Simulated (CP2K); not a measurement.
# C2H4OSiTe (SMILES O[SiH]1C=C1[TeH]): a chain of runs

Aim: a geometry optimisation (PM6), then a short trajectory (PM6) of C2H4OSiTe. 

The results are computed with CP2K 2026.2.

1 further run of the same task is left out (set aside as unsound or not needed).

**1. The molecule**

C2H4OSiTe: 9 atoms, total charge 0, spin state singlet. As SMILES, `O[SiH]1C=C1[TeH]`. The shape comes from GFN2-xTB, which is rough for such elements, and wasn't checked as a minimum. This is one conformer, not always the lowest. The run starts from this shape.

Bond lengths: O1–Si2 1.625 Å, Si2–C3 1.853 Å, Si2–C4 1.870 Å, C3–C4 1.347 Å, C4–Te5 2.099 Å, O1–H6 0.953 Å, Si2–H7 1.441 Å, C3–H8 1.076 Å, Te5–H9 1.650 Å. Some angles: O1–Si2–C3 125.2°, O1–Si2–C4 123.6°, C3–Si2–C4 42.4°, Si2–C3–C4 69.4°, Si2–C4–C3 68.1°, Si2–C4–Te5 157.1°, C3–C4–Te5 134.7°, O1–Si2–H7 101.7°, C3–Si2–H7 128.3°, C4–Si2–H7 127.0°.

**2. A structure relaxation at PM6 (run 1)**

File molecule.pdb:

```
HETATM    1 O    MOL A   1       0.381   1.042   1.947  1.00  0.00           O
HETATM    2 Si   MOL A   1       0.737   0.732   0.392  1.00  0.00          SI
HETATM    3 C    MOL A   1       0.957  -0.957  -0.338  1.00  0.00           C
HETATM    4 C    MOL A   1      -0.243  -0.448  -0.677  1.00  0.00           C
HETATM    5 Te   MOL A   1      -1.847  -1.111  -1.858  1.00  0.00          TE
HETATM    6 H    MOL A   1      -0.107   0.433   2.494  1.00  0.00           H
HETATM    7 H    MOL A   1       1.350   1.969  -0.020  1.00  0.00           H
HETATM    8 H    MOL A   1       1.506  -1.857  -0.554  1.00  0.00           H
HETATM    9 H    MOL A   1      -2.734   0.198  -1.386  1.00  0.00           H
END
```

File qs.inp:

```
&GLOBAL
 PROJECT qs
 RUN_TYPE GEO_OPT
 PRINT_LEVEL LOW
&END GLOBAL

&FORCE_EVAL
 METHOD QUICKSTEP
 &DFT
  &QS
   METHOD PM6
   EPS_DEFAULT 1.0E-10
   &SE
    &COULOMB
     CUTOFF [angstrom] 50
     RC_RANGE [angstrom] 0
    &END COULOMB
    &EXCHANGE
     CUTOFF [angstrom] 50
     RC_RANGE [angstrom] 0
    &END EXCHANGE
   &END SE
  &END QS
  &POISSON
   PERIODIC NONE
   POISSON_SOLVER ANALYTIC
  &END POISSON
  &SCF
   SCF_GUESS ATOMIC
   EPS_SCF 1.0E-06
   MAX_SCF 80
   ADDED_MOS 8
   &DIAGONALIZATION
    ALGORITHM STANDARD
   &END DIAGONALIZATION
   &MIXING
    METHOD DIRECT_P_MIXING
    ALPHA 0.4
   &END MIXING
  &END SCF
  &PRINT
   &MOMENTS
    PERIODIC F
    REFERENCE COM
    MAX_MOMENT 1
   &END MOMENTS
   &MULLIKEN OFF
   &END MULLIKEN
   &HIRSHFELD OFF
   &END HIRSHFELD
  &END PRINT
 &END DFT
 &SUBSYS
  &CELL
   ABC 16.2 15.8 16.4
   PERIODIC NONE
  &END CELL
  &TOPOLOGY
   COORD_FILE_NAME molecule.pdb
   COORD_FILE_FORMAT PDB
   CONN_FILE_FORMAT OFF
   &CENTER_COORDINATES
   &END CENTER_COORDINATES
  &END TOPOLOGY
 &END SUBSYS
&END FORCE_EVAL

&MOTION
 &GEO_OPT
  OPTIMIZER BFGS
  MAX_ITER 100
  MAX_FORCE 4.5E-04
  RMS_FORCE 3.0E-04
 &END GEO_OPT
 &PRINT
  &TRAJECTORY
   &EACH
    GEO_OPT 1
   &END EACH
  &END TRAJECTORY
  &FORCES ON
   &EACH
    GEO_OPT 1
   &END EACH
  &END FORCES
  &RESTART OFF
  &END RESTART
  &RESTART_HISTORY OFF
  &END RESTART_HISTORY
 &END PRINT
&END MOTION
```

On the command line:

```bash
$ OMP_NUM_THREADS=1 cp2k.psmp -i qs.inp > qs.out 2>&1
```

The program printed:

```text
CP2K| version string:                                       CP2K version 2026.2
[...]
 GLOBAL| Method name                                                        CP2K
[...]
 GLOBAL| Run type                                                        GEO_OPT
[...]
                             - Atoms:                                          9
[...]
                             - Spherical basis functions:                     29
[...]
 Number of electrons:                                                         28
[...]
     1 P_Mix/Diag. 0.40E+00    0.0     0.67772494       -28.4705520160 -2.85E+01
[...]
  *** SCF run converged in    20 steps ***
[...]
 ENERGY| Total FORCE_EVAL ( QS ) energy [hartree]            -35.499662306251771
[...]
 OPT| Step number                                                              0
[...]
 OPT| Total energy [hartree]                                      -35.4996623063
[...]
 OPT| Step number                                                             21
[...]
 OPT| Total energy [hartree]                                      -35.5259383233
[...]
 OPT| Step number                                                             22
[...]
 OPT| Total energy [hartree]                                      -35.5259389095
[...]
 ***                    GEOMETRY OPTIMIZATION COMPLETED                      ***
[...]
     7 DIIS/Diag.  0.10E-06    0.0     0.00000037       -35.5259389095 -1.73E-09
  *** SCF run converged in     7 steps ***
  Core-core repulsion energy [eV]:                           1618.67118135536771
  Core Hamiltonian energy [eV]:                             -1528.79337813435973
  Two-electron integral energy [eV]:                        -2113.17552750241430
  Electronic energy [eV]:                                   -2585.38114188556710
  Total energy [eV]:                                         -966.70996053019906
  Atomic reference energy [eV]:                               964.75588949661335
  Heat of formation [kcal/mol]:                               -45.06195210718207
[...]
 SE_DIPOLE| Moment [Debye]          0.45283110      -2.17970056      -3.10572068
 SE_DIPOLE| Derivative [a.u.]       0.00000000       0.00000000       0.00000000
 ENERGY| Total FORCE_EVAL ( QS ) energy [hartree]            -35.525938909471542
[...]
```

It took 1.2 s on 1 thread of Arm Neoverse N1, shared host; peak memory 0.14 GiB.

Steps, from the record of the run:

| step | energy from the first frame kept (eV) | largest force (eV/Å) |
| --- | --- | --- |
| 1 | 0.0000 | 1.2160 |
| 2 | -0.1036 | 1.0506 |
| 3 | -0.1567 | 0.8519 |
| 4 | -0.1936 | 0.6789 |
| 5 | -0.2425 | 0.5669 |
| 6 | -0.2764 | 0.4553 |
| 7 | -0.2987 | 0.5522 |
| 8 | -0.3094 | 0.4405 |
| 9 | -0.3144 | 0.2414 |
| 10 | -0.3167 | 0.1446 |
| 11 | -0.3182 | 0.0607 |
| 12 | -0.3189 | 0.0492 |
| 13 | -0.3192 | 0.0341 |
| 14 | -0.3194 | 0.0295 |
| 15 | -0.3195 | 0.0261 |
| 16 | -0.3196 | 0.0147 |
| 17 | -0.3197 | 0.0177 |
| 18 | -0.3198 | 0.0329 |
| 19 | -0.3199 | 0.0430 |
| 20 | -0.3200 | 0.0333 |
| 21 | -0.3200 | 0.0141 |
| 22 | -0.3200 | 0.0056 |
| 23 | -0.3200 | 0.0056 |

After the run. Bond lengths: O1–Si2 1.569 Å, Si2–C3 1.786 Å, Si2–C4 1.768 Å, C3–C4 1.384 Å, C4–Te5 1.959 Å, O1–H6 0.897 Å, Si2–H7 1.434 Å, C3–H8 1.070 Å, Te5–H9 1.694 Å. Some angles: O1–Si2–C3 126.9°, O1–Si2–C4 126.1°, C3–Si2–C4 45.8°, Si2–C3–C4 66.4°, Si2–C4–C3 67.8°, Si2–C4–Te5 145.9°, C3–C4–Te5 146.2°, O1–Si2–H7 105.3°, C3–Si2–H7 121.6°, C4–Si2–H7 121.3°.

**3. A short trajectory at PM6 (NVE dynamics) (run 2)**

File molecule.pdb:

```
HETATM    1 O    MOL A   1       8.904   8.602   9.774  1.00  0.00           O
HETATM    2 Si   MOL A   1       9.303   8.405   8.269  1.00  0.00          SI
HETATM    3 C    MOL A   1       9.820   6.886   7.486  1.00  0.00           C
HETATM    4 C    MOL A   1       8.546   7.287   7.127  1.00  0.00           C
HETATM    5 Te   MOL A   1       6.933   6.862   6.098  1.00  0.00          TE
HETATM    6 H    MOL A   1       8.641   8.583  10.631  1.00  0.00           H
HETATM    7 H    MOL A   1       9.804   9.679   7.841  1.00  0.00           H
HETATM    8 H    MOL A   1      10.403   6.029   7.215  1.00  0.00           H
HETATM    9 H    MOL A   1       6.072   8.265   6.497  1.00  0.00           H
END
```

File calc.inp:

```
&FORCE_EVAL
    METHOD Quickstep
    &DFT
        # Quickstep
        &QS
            METHOD PM6
            EPS_DEFAULT 1.0E-10
            &SE
                &COULOMB
                    CUTOFF [angstrom] 50
                    RC_RANGE [angstrom] 0
                &END COULOMB
                &EXCHANGE
                    CUTOFF [angstrom] 50
                    RC_RANGE [angstrom] 0
                &END EXCHANGE
            &END SE
        &END QS
        # cluster boundary conditions
        &POISSON
            PERIODIC NONE
            POISSON_SOLVER ANALYTIC
        &END POISSON
        &SCF
            SCF_GUESS ATOMIC
            EPS_SCF 1.0E-06
            MAX_SCF 80
            ADDED_MOS 8
            &DIAGONALIZATION
                ALGORITHM STANDARD
            &END DIAGONALIZATION
            &MIXING
                METHOD DIRECT_P_MIXING
                ALPHA 0.4
            &END MIXING
        &END SCF
        &PRINT
            &MOMENTS
                PERIODIC F
                REFERENCE COM
                MAX_MOMENT 1
            &END MOMENTS
            &MULLIKEN OFF
            &END MULLIKEN
            &HIRSHFELD OFF
            &END HIRSHFELD
        &END PRINT
    &END DFT
    &SUBSYS
        &CELL
            ABC 16.3 15.6 16.5
            PERIODIC NONE
        &END CELL
        &TOPOLOGY
            COORD_FILE_NAME molecule.pdb
            COORD_FILE_FORMAT PDB
            CONN_FILE_FORMAT OFF
            &CENTER_COORDINATES
            &END CENTER_COORDINATES
        &END TOPOLOGY
    &END SUBSYS
&END FORCE_EVAL

&MOTION
    &MD
        ENSEMBLE NVE
        STEPS 80
        TIMESTEP 1
        TEMPERATURE 300
    &END MD
    &PRINT
        &TRAJECTORY
            &EACH
                MD 1
            &END EACH
        &END TRAJECTORY
        &FORCES ON
            &EACH
                MD 1
            &END EACH
        &END FORCES
        &RESTART OFF
        &END RESTART
        &RESTART_HISTORY OFF
        &END RESTART_HISTORY
    &END PRINT
&END MOTION

&GLOBAL
    PROJECT_NAME calc
    RUN_TYPE MD
    PRINT_LEVEL LOW
    SEED 9791
&END GLOBAL
```

On the command line:

```bash
$ OMP_NUM_THREADS=1 cp2k.psmp calc.inp > calc.out
```

The program printed:

```text
CP2K| version string:                                       CP2K version 2026.2
[...]
 GLOBAL| Method name                                                        CP2K
[...]
 GLOBAL| Run type                                                             MD
[...]
                             - Atoms:                                          9
[...]
                             - Spherical basis functions:                     29
[...]
 Number of electrons:                                                         28
[...]
     1 P_Mix/Diag. 0.40E+00    0.0     0.68608072       -28.2993272330 -2.83E+01
[...]
  *** SCF run converged in    20 steps ***
[...]
 ENERGY| Total FORCE_EVAL ( QS ) energy [hartree]            -35.525937016737359
[...]
 MD| Step number                                                               1
[...]
    10 DIIS/Diag.  0.18E-06    0.0     0.00000068       -35.5197574069 -9.38E-12
  *** SCF run converged in    10 steps ***
  Core-core repulsion energy [eV]:                           1623.48793296394433
  Core Hamiltonian energy [eV]:                             -1529.34404716504218
  Two-electron integral energy [eV]:                        -2121.37127817817327
  Electronic energy [eV]:                                   -2590.02968625412905
  Total energy [eV]:                                         -966.54175329018449
  Atomic reference energy [eV]:                               964.75588949661335
  Heat of formation [kcal/mol]:                               -41.18300069582421
[...]
 SE_DIPOLE| Moment [Debye]          0.27998593      -1.31683672      -2.95143535
 SE_DIPOLE| Derivative [a.u.]      -0.00002993       0.00000038      -0.00007713
 ENERGY| Total FORCE_EVAL ( QS ) energy [hartree]            -35.519757406873900
[...]
 MD| Temperature [K]                             117.318184           175.900022
[...]
```

Wall time 3.3 s (1 thread of Arm Neoverse N1, shared host); peak memory 0.14 GiB.

Steps, from the record of the run:

| step | potential energy change (eV) | largest force (eV/Å) | temperature (K) |
| --- | --- | --- | --- |
| 0 | 0.0000 | 0.0787 | 300 |
| 4 | 0.0943 | 1.7099 | 199 |
| 8 | 0.1080 | 1.8174 | 182 |
| 12 | 0.1716 | 2.1530 | 113 |
| 16 | 0.1348 | 1.3957 | 153 |
| 20 | 0.1100 | 1.6746 | 180 |
| 24 | 0.1091 | 1.2648 | 182 |
| 28 | 0.1011 | 1.5664 | 190 |
| 32 | 0.1126 | 1.7859 | 178 |
| 36 | 0.1292 | 1.4554 | 159 |
| 40 | 0.1152 | 1.5916 | 174 |
| 44 | 0.1098 | 1.7488 | 181 |
| 48 | 0.0634 | 1.1946 | 231 |
| 52 | 0.0959 | 1.3573 | 196 |
| 56 | 0.1178 | 1.1825 | 172 |
| 60 | 0.1283 | 1.1351 | 160 |
| 64 | 0.1189 | 1.5789 | 171 |
| 68 | 0.0849 | 0.6858 | 207 |
| 72 | 0.1458 | 1.7714 | 142 |
| 76 | 0.1197 | 1.3267 | 168 |
| 80 | 0.1682 | 1.0888 | 117 |

**4. Results**

| quantity | value |
| --- | --- |
| run 1, PM6: total energy at the end | -35.52594 Eh |
| run 1, PM6: dipole moment | 3.82 D |
| run 1, PM6: heat of formation | -45.1 kcal/mol |
| run 2, PM6: potential energy of the last frame | -35.51976 Eh |

**Reading.** The optimisation (run 1, PM6) took 22 steps. The run spans only 80 fs, so it is not equilibrated: the temperature averages 176 K over its second half, against 300 K at the start, as kinetic energy flows into the vibrations of a start near a minimum.
